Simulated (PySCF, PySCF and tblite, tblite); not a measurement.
# C8H9N: conformers and averaged spectra, part 2 of 2

PySCF and tblite. Atoms count from 0.

## 6. The ensemble: properties at B97-2/pcSseg-1 in chloroform

The job: settings as JSON, then the geometry in Å.

```
{"job": {"study": "conf", "smiles": "C/N=C/c1ccccc1", "search": {"seed": 4781, "n_embed": 60, "ff_keep": 14, "window": 1.5, "nmax": 8, "temps": [250, 273.15, 298.15, 400, 450], "t_ref": 298.15, "order": 0.002, "w0": 100.0}, "level": {"nmr": {"xc": "B97-2", "basis": "pcSseg-1", "solvent": "chloroform"}, "sp": {"xc": "PBE0", "basis": "def2-SVP", "solvent": "chloroform"}, "j": {"xc": "B3LYP", "basis": {"default": "6-31G*", "H": "pcJ-1"}, "nuclei": ["H", "F", "P", "Si", "B"]}}, "kind": "conf"}, "charge": 0, "multiplicity": 1}
C     -3.322631     0.894945     0.474547
N     -1.939790     0.597017     0.640427
C     -1.241451     0.227200    -0.342265
C      0.173488    -0.084557    -0.209638
C      0.814529     0.017327     1.025754
C      2.157402    -0.280831     1.140090
C      2.878930    -0.684616     0.026419
C      2.251333    -0.788928    -1.204077
C      0.906776    -0.490953    -1.323249
H     -3.490867     1.924567     0.795222
H     -3.894318     0.246158     1.140537
H     -3.683188     0.769439    -0.557016
H     -1.661720     0.119609    -1.356462
H      0.233801     0.333054     1.877969
H      2.648694    -0.199836     2.098772
H      3.929754    -0.917713     0.117589
H      2.812673    -1.103246    -2.072008
H      0.417824    -0.572318    -2.284268
```

Output:

```text
conformer  sym    E(xTB)   E(DFT)   G(298.15 K)  weight  dipole/D
    1     Cs      0.000    0.000    0.000   1.0000    1.403

mean shielding (ppm) by class
class atoms           250 K   273.15 K   298.15 K      400 K      450 K
  0 C  0            135.257    135.257    135.257    135.257    135.257
  1 N  1            -91.879    -91.879    -91.879    -91.879    -91.879
  2 C  2             23.095     23.095     23.095     23.095     23.095
  3 C  3             47.876     47.876     47.876     47.876     47.876
  4 C  4,8           54.317     54.317     54.317     54.317     54.317
  5 C  5,7           54.912     54.912     54.912     54.912     54.912
  6 C  6             52.308     52.308     52.308     52.308     52.308
  7 H  9,10,11        27.85      27.85      27.85      27.85      27.85
  8 H  12            23.386     23.386     23.386     23.386     23.386
  9 H  13,17           23.6       23.6       23.6       23.6       23.6
 10 H  14,16         24.021     24.021     24.021     24.021     24.021
 11 H  15            24.049     24.049     24.049     24.049     24.049
```

It took 79 s on 1 thread of Arm Neoverse V1, shared host. This counts the runs that the step sums up.

The search (ETKDG, MMFF94s, GFN2-xTB) embedded 60 structures, kept 2 distinct ones after the force field and 1 after xTB; 1 was carried on (window 1.5 kcal/mol at the search's own energies). Energies: PBE0/def2-SVP in chloroform with D3(BJ).

The conformers at 298 K:

```csv
no.,group,mirror pair,ΔE xTB,ΔE DFT,ΔG,weight (%),μ (D),N1–C2–C3–C4 (°),"A, B, C (GHz)"
1,Cs,no,0.00,0.00,0.00,100.0,1.40,0,"5.12, 0.92, 0.79"
```

Energies in kcal/mol. ΔG holds xTB vibrations and rotation, symmetry numbers and mirror pairs.

Shifts against references run at the same level (¹³C TMS 186.8, ¹H TMS 31.80 ppm of shielding), by class of atoms, at 298 K:

```csv
atoms,environment,average
C2,C=N carbon,163.7
C3,substituted aromatic carbon,139.0
C6,aromatic CH,134.5
"C4, C8",aromatic CH,132.5
"C5, C7",aromatic CH,131.9
C0,methyl carbon bonded to N,51.6
H12,hydrogen on a C=N carbon,8.42
"H13, H17",hydrogen on an aromatic CH,8.20
"H14, H16",hydrogen on an aromatic CH,7.78
H15,hydrogen on an aromatic CH,7.75
"H9, H10, H11",hydrogen on a methyl carbon bonded to N,3.95
N1,imine nitrogen,-91.9 (σ)
```

Couplings (Hz, B3LYP/6-31G*+pcJ-1; one pair named for each class), from conformers that hold 100 % of the weight:

```csv
pair,bonds,average
H9–H10,2,-14.1
H13–H14,3,8.8
H14–H15,3,8.4
H9–H12,4,-2.1
H13–H17,4,0.9
```

Effective distances for nuclear Overhauser effects, ⟨r⁻⁶⟩^(−1/6) over all pairs of two classes (Å): H14···H15 2.47; H12···H13 2.64; H9···H12 2.65; H13···H14 2.77.

## 7. Shieldings, conformer 1: HSE06/pcSseg-1 in acetonitrile

The job: settings as JSON, then the geometry in Å.

```
{"job": {"xc": "HSE06", "basis": "pcSseg-1", "solvent": "acetonitrile", "kind": "nmr", "pop": false}, "charge": 0, "multiplicity": 1}
C     -3.325733     0.897893     0.484251
N     -1.923144     0.598353     0.661921
C     -1.250908     0.227742    -0.352136
C      0.168621    -0.086034    -0.222858
C      0.806028     0.017898     1.018192
C      2.151659    -0.279385     1.141475
C      2.881209    -0.684482     0.029477
C      2.257817    -0.790884    -1.207058
C      0.909929    -0.494023    -1.334824
H     -3.492249     1.929966     0.795843
H     -3.896609     0.242263     1.143228
H     -3.658953     0.764565    -0.551274
H     -1.689045     0.125855    -1.354278
H      0.227692     0.334904     1.879587
H      2.638408    -0.196364     2.107009
H      3.935753    -0.917167     0.127176
H      2.825715    -1.106799    -2.075290
H      0.425048    -0.577983    -2.302098
```

Output:

```text
coarse grid: 15336 points
cycle   1  E = -364.4615099643  dE =  1.356e+00  |g| = 3.895e-01  |ddm| = 4.186e+00
cycle   2  E = -364.4503401849  dE =  1.117e-02  |g| = 4.697e-01  |ddm| = 1.082e+00
cycle   3  E = -364.5010325597  dE = -5.069e-02  |g| = 1.270e-01  |ddm| = 5.484e-01
cycle   4  E = -364.5043900439  dE = -3.357e-03  |g| = 3.879e-02  |ddm| = 1.364e-01
cycle   5  E = -364.5047288820  dE = -3.388e-04  |g| = 8.433e-03  |ddm| = 5.074e-02
cycle   6  E = -364.5047443926  dE = -1.551e-05  |g| = 2.707e-03  |ddm| = 1.247e-02
cycle   7  E = -364.5047461861  dE = -1.793e-06  |g| = 5.294e-04  |ddm| = 3.115e-03
final grid: 149008 points
cycle   8  E = -364.5620996627  dE = -4.884e-05  |g| = 6.428e-03  |ddm| = 6.078e-02
cycle   9  E = -364.5620939604  dE =  5.702e-06  |g| = 8.203e-03  |ddm| = 1.568e-02
cycle  10  E = -364.5621095167  dE = -1.556e-05  |g| = 2.056e-03  |ddm| = 8.971e-03
cycle  11  E = -364.5621105046  dE = -9.878e-07  |g| = 2.164e-04  |ddm| = 1.977e-03
cycle  12  E = -364.5621105125  dE = -7.920e-09  |g| = 9.784e-05  |ddm| = 2.937e-04
cycle  13  E = -364.5621105146  dE = -2.123e-09  |g| = 2.842e-05  |ddm| = 1.057e-04
cycle  14  E = -364.5621105148  dE = -1.863e-10  |g| = 1.055e-05  |ddm| = 3.411e-05
converged SCF energy = -364.5621105148

GIAO shielding tensors (ppm)
atom      isotropic    diamagn.    paramagn.     s11        s22        s33       span
  0 C      132.879     245.448    -112.569    107.101    115.093    176.442     69.341
  1 N     -103.808     329.527    -433.335   -465.836   -109.396    263.807    729.643
  2 C       15.135     252.912    -237.777    -84.274     39.372     90.308    174.582
  3 C       43.742     259.946    -216.203    -51.306     11.943    170.590    221.896
  4 C       53.011     249.784    -196.773    -55.098     32.568    181.564    236.662
  5 C       50.304     254.282    -203.978    -61.028     34.385    177.555    238.584
  6 C       47.763     253.904    -206.142    -64.229     31.281    176.236    240.465
  7 C       50.386     253.847    -203.461    -61.129     34.652    177.635    238.764
  8 C       48.000     249.736    -201.736    -53.951     27.584    170.367    224.318
  9 H       27.509      27.267       0.242     24.504     26.307     31.715      7.211
 10 H       27.509      27.267       0.242     24.507     26.304     31.717      7.210
 11 H       28.142      28.026       0.116     25.548     27.065     31.814      6.266
 12 H       23.036      33.136     -10.100     21.576     21.765     25.766      4.190
 13 H       22.795      33.599     -10.803     17.930     23.083     27.373      9.444
 14 H       23.687      30.132      -6.445     20.135     24.112     26.815      6.680
 15 H       23.719      28.898      -5.179     20.536     24.023     26.598      6.062
 16 H       23.691      29.361      -5.670     20.380     24.155     26.538      6.158
 17 H       23.733      32.548      -8.816     20.484     23.506     27.208      6.725
```

Wall time 40 s (1 thread of Arm Neoverse V1, shared host); peak memory 1.2 GiB.

This run: HOMO -6.65 eV, LUMO -1.73 eV; dipole 1.88 D.

## 8. Boltzmann average: properties at HSE06/pcSseg-1 in acetonitrile

The job: settings as JSON, then the geometry in Å.

```
{"job": {"study": "conf", "smiles": "C/N=C/c1ccccc1", "search": {"seed": 4781, "n_embed": 60, "ff_keep": 14, "window": 1.5, "nmax": 8, "temps": [250, 273.15, 298.15, 400, 450], "t_ref": 298.15, "order": 0.002, "w0": 100.0}, "level": {"nmr": {"xc": "HSE06", "basis": "pcSseg-1", "solvent": "acetonitrile"}, "alter": {"geometry": "GFN1-xTB"}, "change": "HSE06/pcSseg-1; solvent acetonitrile; GFN1-xTB geometries", "top": 4}, "kind": "conf"}, "charge": 0, "multiplicity": 1}
C     -3.325733     0.897893     0.484251
N     -1.923144     0.598353     0.661921
C     -1.250908     0.227742    -0.352136
C      0.168621    -0.086034    -0.222858
C      0.806028     0.017898     1.018192
C      2.151659    -0.279385     1.141475
C      2.881209    -0.684482     0.029477
C      2.257817    -0.790884    -1.207058
C      0.909929    -0.494023    -1.334824
H     -3.492249     1.929966     0.795843
H     -3.896609     0.242263     1.143228
H     -3.658953     0.764565    -0.551274
H     -1.689045     0.125855    -1.354278
H      0.227692     0.334904     1.879587
H      2.638408    -0.196364     2.107009
H      3.935753    -0.917167     0.127176
H      2.825715    -1.106799    -2.075290
H      0.425048    -0.577983    -2.302098
```

Output:

```text
conformer  sym    E(xTB)   E(DFT)   G(298.15 K)  weight  dipole/D
    1     Cs      0.000    0.000    0.000   1.0000    1.881

mean shielding (ppm) by class
class atoms           250 K   273.15 K   298.15 K      400 K      450 K
  0 C  0            132.879    132.879    132.879    132.879    132.879
  1 N  1           -103.808   -103.808   -103.808   -103.808   -103.808
  2 C  2             15.135     15.135     15.135     15.135     15.135
  3 C  3             43.742     43.742     43.742     43.742     43.742
  4 C  4,8           50.506     50.506     50.506     50.506     50.506
  5 C  5,7           50.345     50.345     50.345     50.345     50.345
  6 C  6             47.763     47.763     47.763     47.763     47.763
  7 H  9,10,11        27.72      27.72      27.72      27.72      27.72
  8 H  12            23.036     23.036     23.036     23.036     23.036
  9 H  13,17         23.264     23.264     23.264     23.264     23.264
 10 H  14,16         23.689     23.689     23.689     23.689     23.689
 11 H  15            23.719     23.719     23.719     23.719     23.719
```

Wall time 40 s (1 thread of Arm Neoverse V1, shared host). This counts the runs that the step sums up.

Against the first level, at 298 K (shieldings, ppm; largest changes first):

```csv
atoms,B97-2/pcSseg-1 in chloroform,HSE06/pcSseg-1 in acetonitrile,change
N1,-91.9,-103.8,-11.9
C2,23.1,15.1,-8.0
"C5, C7",54.9,50.3,-4.6
C6,52.3,47.8,-4.5
C3,47.9,43.7,-4.1
"C4, C8",54.3,50.5,-3.8
C0,135.3,132.9,-2.4
H12,23.39,23.04,-0.35
"H13, H17",23.60,23.26,-0.34
"H14, H16",24.02,23.69,-0.33
```

Weights: from PBE0/def2-SVP in chloroform energies 1: 100 %; from HSE06/pcSseg-1 in acetonitrile energies 1: 100 % (with a dispersion term where the level has one and the same thermal terms, so they don't follow from the SCF energies alone). Times: 79 s and 40 s.

## 9. Summary of results

The summary covers parts 1 to 2.

```
                                          quantity                                                 value
                                        conformers  1; the first in weight is no. 1 (Cs), 100 % at 298 K
                           root-mean-square dipole                                                1.40 D
averaged ¹³C shifts (B97-2/pcSseg-1 in chloroform)           163.7, 139.0, 134.5, 132.5, 131.9, 51.6 ppm
 averaged ¹H shifts (B97-2/pcSseg-1 in chloroform)                      8.42, 8.20, 7.78, 7.75, 3.95 ppm
```

**Reading.** The search found one conformer in the window, so the averages are its own values. Between B97-2/pcSseg-1 in chloroform and HSE06/pcSseg-1 in acetonitrile, N1 changes most, by 11.9 ppm of raw shielding (the geometries differ too).
